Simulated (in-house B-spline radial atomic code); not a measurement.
**Es¹¹⁺: excited configurations**

Aim: the energies of several excited configurations of Es¹¹⁺ above a reference configuration, each from its own self-consistent run.

Program: in-house B-spline radial atomic code version 1. Level of theory: Dirac-Hartree-Fock, average of configuration, Fermi nucleus, basis-set limit. These are calculated values, not measurements, unless marked.

## (1) Starting point

| Item | Value |
| --- | --- |
| element | einsteinium (Z = 99) |
| charge | +11 |
| electrons | 88 |
| configuration | [Xe] 4f14 5d10 5f6 6s2 6p2 |
| Hamiltonian | Dirac-Coulomb |
| nucleus | Fermi, rms radius 5.850 fm |

Outer shells as boxes (Hund's rule):

[Xe] 4f14 5d10 5f6 6s2 6p2
```
[Xe] core
4f [↑↓][↑↓][↑↓][↑↓][↑↓][↑↓][↑↓]
5d [↑↓][↑↓][↑↓][↑↓][↑↓]
5f [↑ ][↑ ][↑ ][↑ ][↑ ][↑ ][  ]
6s [↑↓]
6p [↑ ][↑ ][  ]
```

The boxes only draw the lowest term's filling; these runs average over all states of the configuration.

Input settings:

```ini
Z = 99
electrons = 88.0
configuration = [Xe] 4f14 5d10 5f6 6s2 6p2
hamiltonian = dirac
method = hf
spin_polarised = False
nucleus = fermi
rms_radius = 5.850476623640732
mass_number = 252
atomic_mass = 252.082979173
speed_of_light = 137.035999084
```

This reference run was done before. Its total energy is -33920.202879 hartree, and its levels are (the highest eight at most):

```
orbital  occupation  energy (eV)  <r> (bohr)
  5p3/2           4      -467.02      0.6718
  5d3/2           4      -341.70      0.7266
  5d5/2           6      -327.29      0.7511
  6s1/2           2      -230.21       1.163
  6p1/2    0.666667      -202.69       1.236
  5f5/2     2.57143      -189.40      0.9101
  5f7/2     3.42857      -187.09      0.9241
  6p3/2     1.33333      -179.95       1.375
```

## (2) Configuration [Xe] 4f13 5d10 5f6 6s2 6p2 8s1

The settings differ from step 1 so:

```diff
@@ -2,3 +2,3 @@
 electrons = 88.0
-configuration = [Xe] 4f14 5d10 5f6 6s2 6p2
+configuration = [Xe] 4f13 5d10 5f6 6s2 6p2 8s1
 hamiltonian = dirac
```

The program writes no log. Results of the run, from its result record (rounded, main fields):

```text
status: converged
iterations: 9
energy [hartree]: {"total": -33895.2495804, "kinetic": 43307.1793239, "nuclear": -88465.255163, "coulomb": 11782.5200713, "exact_exchange": -519.693812554}
breit [hartree]: {"gaunt": 55.10049, "retardation": -5.755462, "frequency_dependence": -1.436934}
qed [hartree]: {"self_energy": 47.0127, "uehling": -13.2152, "wichmann_kroll": 0.7601645}
recoil [hartree]: 0.04033269
total_with_corrections [hartree]: -33812.7434918
orbitals [hartree, bohr; first row names the columns]:
  - ["name", "occ", "eps", "<r>"]
  - ["1s1/2", 2.0, -5134.0721, 0.012201]
  - ["2s1/2", 2.0, -1001.2333, 0.0503]
  - ["2p1/2", 2.0, -967.40341, 0.040313]
  - ["2p3/2", 4.0, -763.30595, 0.051509]
  - ["3s1/2", 2.0, -268.5347, 0.13136]
  - ["3p1/2", 2.0, -253.06587, 0.12293]
  - ["3p3/2", 4.0, -204.69173, 0.14286]
  - ["3d3/2", 4.0, -180.78487, 0.12283]
  - ["3d5/2", 6.0, -171.48765, 0.12858]
  - ["4s1/2", 2.0, -79.2261, 0.28292]
  - ["4p1/2", 2.0, -72.03373, 0.28013]
  - ["4p3/2", 4.0, -58.705534, 0.31684]
  - ["4d3/2", 4.0, -47.390176, 0.31064]
  - ["4d5/2", 6.0, -44.989148, 0.32132]
  - ["5s1/2", 2.0, -24.599436, 0.57456]
  - ["5p1/2", 2.0, -21.522625, 0.59191]
  - ["5p3/2", 4.0, -18.01186, 0.6639]
  - ["4f5/2", 5.5714, -30.19723, 0.30386]
  - ["4f7/2", 7.4286, -29.540517, 0.3089]
  - ["5d3/2", 4.0, -13.3497, 0.71437]
  - ["5d5/2", 6.0, -12.797309, 0.73799]
  - ["5f5/2", 2.5714, -7.6156507, 0.87676]
  - ["5f7/2", 3.4286, -7.5215826, 0.88984]
  - ["6s1/2", 2.0, -8.9551137, 1.1391]
  - ["6p1/2", 0.66667, -7.9097993, 1.2067]
  - ["6p3/2", 1.3333, -7.0195918, 1.3398]
  - ["8s1/2", 1.0, -2.8371668, 3.2235]
sum_r [bohr^k]: {"-1": 893.8576, "1": 37.97801, "2": 36.72907}
energy_minus_base [hartree]: 24.9532984
energy_minus_base_with_corrections [hartree]: 24.9663886
```

Wall time 1.3 s (1 thread, shared host).

energy_minus_base is the energy less that of the reference run.

Radial density 4πr²n(r) and radial functions P(r) = rR(r):

```
r (bohr)      4πr²n    5f7/2    6p3/2    8s1/2
 0.00164      60.59   0.0000   0.0051   0.0513
 0.00261      95.42   0.0000   0.0117   0.0618
 0.00415      134.0   0.0000   0.0256   0.0674
 0.00661      159.1   0.0000   0.0536   0.0598
  0.0105      153.3   0.0003   0.1032   0.0284
  0.0168      139.2   0.0015   0.1747  -0.0319
  0.0267      171.6   0.0074   0.2267  -0.0918
  0.0425      192.0   0.0324   0.1538  -0.0741
  0.0677      159.2   0.1191  -0.1213   0.0656
   0.108      192.8   0.3331  -0.3057   0.1266
   0.172      125.7   0.6080   0.1123  -0.1104
   0.273      140.2   0.5049   0.3968  -0.1098
   0.435      59.05  -0.3421  -0.4169   0.2595
   0.692      44.98  -1.1456  -0.3051  -0.1420
    1.10      15.48  -0.9179   0.9481  -0.2065
    1.76      2.035  -0.2582   0.7224   0.4981
    2.80     0.2832  -0.0170   0.0844  -0.5188
    4.45     0.1810  -0.0001   0.0006  -0.4254
    7.09  0.0002005   0.0000   0.0000  -0.0142
    11.3  4.007e-10   0.0000   0.0000   0.0000
```

On the record's full grid the radial density has clear maxima near r = 0.0083, 0.034, 0.11, 0.27, 3.5 bohr.

X-ray form factor of the spherical density:

```
sinθ/λ (1/Å)  f (electrons)
           0         88.000
         0.1         85.576
         0.2         80.250
         0.3         73.642
         0.4         66.444
         0.6         53.972
         0.8         44.953
           1         38.467
         1.4         29.339
         1.8         22.670
         2.5         15.708
           4         10.101
           6          5.779
```

## (3) Configuration [Xe] 4f13 5d10 5f6 6s2 6p2 8g1

The settings differ from step 2 so:

```diff
@@ -2,3 +2,3 @@
 electrons = 88.0
-configuration = [Xe] 4f13 5d10 5f6 6s2 6p2 8s1
+configuration = [Xe] 4f13 5d10 5f6 6s2 6p2 8g1
 hamiltonian = dirac
```

Result record:

```text
status: converged
iterations: 10
energy [hartree]: {"total": -33893.6661869, "kinetic": 43304.9836826, "nuclear": -88449.1119448, "coulomb": 11770.1280534, "exact_exchange": -519.665978121}
breit [hartree]: {"gaunt": 55.09815, "retardation": -5.755171, "frequency_dependence": -1.43699}
qed [hartree]: {"self_energy": 47.01034, "uehling": -13.21451, "wichmann_kroll": 0.7601274}
recoil [hartree]: 0.04033044
total_with_corrections [hartree]: -33811.1639036
orbitals [hartree, bohr; first row names the columns]:
  - ["name", "occ", "eps", "<r>"]
  - ["1s1/2", 2.0, -5134.227, 0.012201]
  - ["2s1/2", 2.0, -1001.3832, 0.0503]
  - ["2p1/2", 2.0, -967.5549, 0.040313]
  - ["2p3/2", 4.0, -763.45646, 0.051509]
  - ["3s1/2", 2.0, -268.68037, 0.13136]
  - ["3p1/2", 2.0, -253.21271, 0.12293]
  - ["3p3/2", 4.0, -204.83785, 0.14286]
  - ["3d3/2", 4.0, -180.93186, 0.12283]
  - ["3d5/2", 6.0, -171.63441, 0.12858]
  - ["4s1/2", 2.0, -79.366868, 0.28292]
  - ["4p1/2", 2.0, -72.175734, 0.28012]
  - ["4p3/2", 4.0, -58.846678, 0.31683]
  - ["4d3/2", 4.0, -47.531844, 0.31063]
  - ["4d5/2", 6.0, -45.130577, 0.32131]
  - ["5s1/2", 2.0, -24.734817, 0.5746]
  - ["5p1/2", 2.0, -21.65981, 0.59189]
  - ["5p3/2", 4.0, -18.148631, 0.66386]
  - ["4f5/2", 5.5714, -30.339362, 0.30385]
  - ["4f7/2", 7.4286, -29.682544, 0.30888]
  - ["5d3/2", 4.0, -13.487026, 0.71433]
  - ["5d5/2", 6.0, -12.934523, 0.73794]
  - ["5f5/2", 2.5714, -7.7532754, 0.8765]
  - ["5f7/2", 3.4286, -7.6591427, 0.88956]
  - ["6s1/2", 2.0, -9.0864665, 1.1395]
  - ["6p1/2", 0.66667, -8.0439047, 1.2061]
  - ["6p3/2", 1.3333, -7.1521918, 1.3386]
  - ["8g7/2", 0.44444, -1.2538247, 6.2433]
  - ["8g9/2", 0.55556, -1.2534675, 6.2472]
sum_r [bohr^k]: {"-1": 893.6946, "1": 40.99618, "2": 69.9895}
energy_minus_base [hartree]: 26.5366918
energy_minus_base_with_corrections [hartree]: 26.5459767
```

Wall time 1.7 s (1 thread, shared host).

## (4) Configuration [Xe] 4f14 5d9 5f6 6s2 6p2 9g1

The settings differ from step 3 so:

```diff
@@ -2,3 +2,3 @@
 electrons = 88.0
-configuration = [Xe] 4f13 5d10 5f6 6s2 6p2 8g1
+configuration = [Xe] 4f14 5d9 5f6 6s2 6p2 9g1
 hamiltonian = dirac
```

Result record:

```text
status: converged
iterations: 10
energy [hartree]: {"total": -33909.0433004, "kinetic": 43316.7020177, "nuclear": -88526.7875871, "coulomb": 11822.9227717, "exact_exchange": -521.88050264}
breit [hartree]: {"gaunt": 55.08417, "retardation": -5.751385, "frequency_dependence": -1.436009}
qed [hartree]: {"self_energy": 47.00284, "uehling": -13.21321, "wichmann_kroll": 0.7600523}
recoil [hartree]: 0.04031877
total_with_corrections [hartree]: -33826.5565169
orbitals [hartree, bohr; first row names the columns]:
  - ["name", "occ", "eps", "<r>"]
  - ["1s1/2", 2.0, -5133.4199, 0.012201]
  - ["2s1/2", 2.0, -1000.4907, 0.050298]
  - ["2p1/2", 2.0, -966.68442, 0.04031]
  - ["2p3/2", 4.0, -762.55873, 0.051505]
  - ["3s1/2", 2.0, -267.67682, 0.13137]
  - ["3p1/2", 2.0, -252.21777, 0.12294]
  - ["3p3/2", 4.0, -203.84631, 0.14289]
  - ["3d3/2", 4.0, -179.94924, 0.12286]
  - ["3d5/2", 6.0, -170.64905, 0.12862]
  - ["4s1/2", 2.0, -78.617936, 0.28356]
  - ["4p1/2", 2.0, -71.430534, 0.28086]
  - ["4p3/2", 4.0, -58.194059, 0.31788]
  - ["4d3/2", 4.0, -46.883844, 0.31232]
  - ["4d5/2", 6.0, -44.506088, 0.32317]
  - ["5s1/2", 2.0, -24.485007, 0.57793]
  - ["5p1/2", 2.0, -21.411128, 0.59578]
  - ["5p3/2", 4.0, -17.961288, 0.66857]
  - ["4f5/2", 6.0, -29.604672, 0.3064]
  - ["4f7/2", 8.0, -28.957224, 0.31157]
  - ["5d3/2", 3.6, -13.373507, 0.7206]
  - ["5d5/2", 5.4, -12.836005, 0.74429]
  - ["5f5/2", 2.5714, -7.687104, 0.88956]
  - ["5f7/2", 3.4286, -7.596694, 0.90255]
  - ["6s1/2", 2.0, -9.0866063, 1.1449]
  - ["6p1/2", 0.66667, -8.0487907, 1.212]
  - ["6p3/2", 1.3333, -7.1642095, 1.3443]
  - ["9g7/2", 0.44444, -0.97914582, 8.2773]
  - ["9g9/2", 0.55556, -0.97890148, 8.2809]
sum_r [bohr^k]: {"-1": 894.4791, "1": 42.86101, "2": 103.2127}
energy_minus_base [hartree]: 11.1595783
energy_minus_base_with_corrections [hartree]: 11.1533634
```

It took 1.7 s on 1 thread, shared host.

## (5) Configuration [Xe] 4f13 5d10 5f6 6s2 6p2 8p1

The settings differ from step 4 so:

```diff
@@ -2,3 +2,3 @@
 electrons = 88.0
-configuration = [Xe] 4f14 5d9 5f6 6s2 6p2 9g1
+configuration = [Xe] 4f13 5d10 5f6 6s2 6p2 8p1
 hamiltonian = dirac
```

Result record:

```text
status: converged
iterations: 10
energy [hartree]: {"total": -33894.9283387, "kinetic": 43306.4820367, "nuclear": -88461.7207073, "coulomb": 11779.9957645, "exact_exchange": -519.685432588}
breit [hartree]: {"gaunt": 55.10072, "retardation": -5.755558, "frequency_dependence": -1.437101}
qed [hartree]: {"self_energy": 47.01067, "uehling": -13.21455, "wichmann_kroll": 0.7601302}
recoil [hartree]: 0.04033172
total_with_corrections [hartree]: -33812.423691
orbitals [hartree, bohr; first row names the columns]:
  - ["name", "occ", "eps", "<r>"]
  - ["1s1/2", 2.0, -5134.1011, 0.012201]
  - ["2s1/2", 2.0, -1001.2617, 0.050301]
  - ["2p1/2", 2.0, -967.43263, 0.040313]
  - ["2p3/2", 4.0, -763.33516, 0.051509]
  - ["3s1/2", 2.0, -268.56323, 0.13136]
  - ["3p1/2", 2.0, -253.09537, 0.12293]
  - ["3p3/2", 4.0, -204.72122, 0.14286]
  - ["3d3/2", 4.0, -180.81422, 0.12283]
  - ["3d5/2", 6.0, -171.51701, 0.12858]
  - ["4s1/2", 2.0, -79.254458, 0.28292]
  - ["4p1/2", 2.0, -72.063324, 0.28013]
  - ["4p3/2", 4.0, -58.735046, 0.31683]
  - ["4d3/2", 4.0, -47.419544, 0.31064]
  - ["4d5/2", 6.0, -45.018493, 0.32132]
  - ["5s1/2", 2.0, -24.627038, 0.57459]
  - ["5p1/2", 2.0, -21.551952, 0.59188]
  - ["5p3/2", 4.0, -18.040836, 0.66384]
  - ["4f5/2", 5.5714, -30.226603, 0.30386]
  - ["4f7/2", 7.4286, -29.569879, 0.3089]
  - ["5d3/2", 4.0, -13.378346, 0.71434]
  - ["5d5/2", 6.0, -12.825813, 0.73795]
  - ["5f5/2", 2.5714, -7.6438832, 0.8766]
  - ["5f7/2", 3.4286, -7.5497473, 0.88968]
  - ["6s1/2", 2.0, -8.9802371, 1.1393]
  - ["6p1/2", 0.66667, -7.9377381, 1.2049]
  - ["6p3/2", 1.3333, -7.0462967, 1.3374]
  - ["8p1/2", 0.33333, -2.6192409, 3.4156]
  - ["8p3/2", 0.66667, -2.4642379, 3.6333]
sum_r [bohr^k]: {"-1": 893.8219, "1": 38.30977, "2": 39.2716}
energy_minus_base [hartree]: 25.2745401
energy_minus_base_with_corrections [hartree]: 25.2861893
```

Run time: 1.4 s. Hardware: 1 thread, shared host.

## (6) [Xe] 4f14 5d9 5f6 6s2 6p2 7s1

The settings differ from step 5 so:

```diff
@@ -2,3 +2,3 @@
 electrons = 88.0
-configuration = [Xe] 4f13 5d10 5f6 6s2 6p2 8p1
+configuration = [Xe] 4f14 5d9 5f6 6s2 6p2 7s1
 hamiltonian = dirac
```

Result record:

```text
status: converged
iterations: 9
energy [hartree]: {"total": -33912.5400733, "kinetic": 43321.3830796, "nuclear": -88566.1745733, "coulomb": 11854.2394557, "exact_exchange": -521.988035332}
breit [hartree]: {"gaunt": 55.08815, "retardation": -5.751861, "frequency_dependence": -1.435873}
qed [hartree]: {"self_energy": 47.00751, "uehling": -13.21459, "wichmann_kroll": 0.7601261}
recoil [hartree]: 0.0403227
total_with_corrections [hartree]: -33830.0462882
orbitals [hartree, bohr; first row names the columns]:
  - ["name", "occ", "eps", "<r>"]
  - ["1s1/2", 2.0, -5133.0382, 0.012201]
  - ["2s1/2", 2.0, -1000.1181, 0.050298]
  - ["2p1/2", 2.0, -966.3089, 0.04031]
  - ["2p3/2", 4.0, -762.1849, 0.051505]
  - ["3s1/2", 2.0, -267.31083, 0.13137]
  - ["3p1/2", 2.0, -251.84959, 0.12294]
  - ["3p3/2", 4.0, -203.47905, 0.14289]
  - ["3d3/2", 4.0, -179.58076, 0.12286]
  - ["3d5/2", 6.0, -170.28086, 0.12862]
  - ["4s1/2", 2.0, -78.258453, 0.28356]
  - ["4p1/2", 2.0, -71.068618, 0.28087]
  - ["4p3/2", 4.0, -57.833401, 0.3179]
  - ["4d3/2", 4.0, -46.522408, 0.31234]
  - ["4d5/2", 6.0, -44.145004, 0.3232]
  - ["5s1/2", 2.0, -24.136684, 0.57791]
  - ["5p1/2", 2.0, -21.059338, 0.59592]
  - ["5p3/2", 4.0, -17.611859, 0.66885]
  - ["4f5/2", 6.0, -29.242733, 0.30644]
  - ["4f7/2", 8.0, -28.595424, 0.31161]
  - ["5d3/2", 3.6, -13.024727, 0.72105]
  - ["5d5/2", 5.4, -12.488045, 0.7448]
  - ["5f5/2", 2.5714, -7.3432009, 0.89166]
  - ["5f7/2", 3.4286, -7.2532851, 0.90477]
  - ["6s1/2", 2.0, -8.7667686, 1.1462]
  - ["6p1/2", 0.66667, -7.7229749, 1.2164]
  - ["6p3/2", 1.3333, -6.8483558, 1.353]
  - ["7s1/2", 1.0, -4.478091, 2.0719]
sum_r [bohr^k]: {"-1": 894.877, "1": 36.69041, "2": 29.97311}
energy_minus_base [hartree]: 7.66280547
energy_minus_base_with_corrections [hartree]: 7.66359217
```

Wall time 1.3 s (1 thread, shared host).

## (7) Energies above the reference

| net move | configuration | energy above the reference (eV) | with Breit, QED, recoil (eV) | largest <r> (bohr) |
| --- | --- | --- | --- | --- |
| 5d → 7s | [Xe] 4f14 5d9 5f6 6s2 6p2 7s1 | 208.52 | 208.54 | 2.07 |
| 5d → 9g | [Xe] 4f14 5d9 5f6 6s2 6p2 9g1 | 303.67 | 303.50 | 8.28 |
| 4f → 8s | [Xe] 4f13 5d10 5f6 6s2 6p2 8s1 | 679.01 | 679.37 | 3.22 |
| 4f → 8p | [Xe] 4f13 5d10 5f6 6s2 6p2 8p1 | 687.76 | 688.07 | 3.63 |
| 4f → 8g | [Xe] 4f13 5d10 5f6 6s2 6p2 8g1 | 722.10 | 722.35 | 6.25 |

Quantum defects of the promoted electron, δ = n − ζ/√(−2ε) with ζ = 12 and ε its orbital energy in hartree:

| promotion | δ |
| --- | --- |
| 5d → 7s | 2.990 |
| 5d → 9g | 0.424 |
| 4f → 8s | 2.962 |
| 4f → 8p | 2.650 |
| 4f → 8g | 0.422 |

What this shows: The lowest of them is 5d → 7s at 208.52 eV and the highest 4f → 8g at 722.10 eV. Koopmans' estimate of the ionisation threshold is 179.95 eV; 5 configurations exceed it and could autoionise. Two partly filled shells share a symmetry and can mix in the average, which may lower the energy, for: 4f → 8s; 4f → 8p; 4f → 8g. These are averages over configurations, without correlation, not spectroscopic levels.
